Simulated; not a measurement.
What does this script print? It uses an electronic-structure code through its Python package.

`ip_c2h7bsi.py`
```python
'''Vertical ionisation energy of C2H7BSi.'''

import dft as az


def energy(molecule, charge=0, unpaired=0):
    calc = molecule.calculation().basis(gaussian='def2-TZVP').functional('R2SCAN0')
    if charge:
        calc = calc.charge(charge)
    if unpaired:
        calc = calc.spin('collinear', total=unpaired)
    report = calc.run(threads=1).report
    if report['published_state_doubts']:
        print('  doubts:', report['published_state_doubts'])
    return report['free_energy_ev']


def main() -> None:
    geometry_ang = [
        ('B', [-0.0968, 1.0114, -0.8148]),
        ('C', [0.4452, 0.8085, 0.656]),
        ('Si', [0.087, -0.9881, 0.7446]),
        ('C', [-0.4296, -0.5077, -0.9039]),
        ('H', [-0.2635, 1.9777, -1.5636]),
        ('H', [-0.1246, 1.3935, 1.4186]),
        ('H', [1.5622, 1.0359, 0.7022]),
        ('H', [1.3843, -1.7821, 0.6931]),
        ('H', [-0.9545, -1.3046, 1.7436]),
        ('H', [0.0639, -1.0222, -1.6872]),
        ('H', [-1.6082, -0.6792, -0.9681]),
    ]
    geometry = az.Crystal.molecule()
    for symbol, xyz in geometry_ang:
        geometry = geometry.atom(symbol, xyz)

    # delta-SCF style differences, no relaxation
    parent = energy(geometry, 0, 0)
    cation = energy(geometry, 1, 1)
    print(f'E(N)   = {parent:.5f} eV')
    print(f'E(N-1) = {cation:.5f} eV  (1 unpaired)')
    print(f'vertical ionisation energy {cation - parent:.3f} eV')


if __name__ == '__main__':
    main()
```

```console
$ python ip_c2h7bsi.py
E(N)   = -10738.47077 eV
E(N-1) = -10729.66360 eV  (1 unpaired)
vertical ionisation energy 8.807 eV
```

At this unrelaxed geometry removing an electron costs 8.81 eV.

Total energies depend on the basis set; only differences at equal settings carry meaning. The geometry is a force-field or estimated start, not a minimum of this method, and the basis set is short of its limit. All parts are taken at fixed geometry, without zero-point energy. At an unrelaxed start these energies can be a whole eV from those at the minimum, and a small affinity can change sign. Finished in 17 s on 1 thread of Intel(R) Xeon(R) Processor @ 2.30GHz (shared host), peak memory 0.56 GiB.
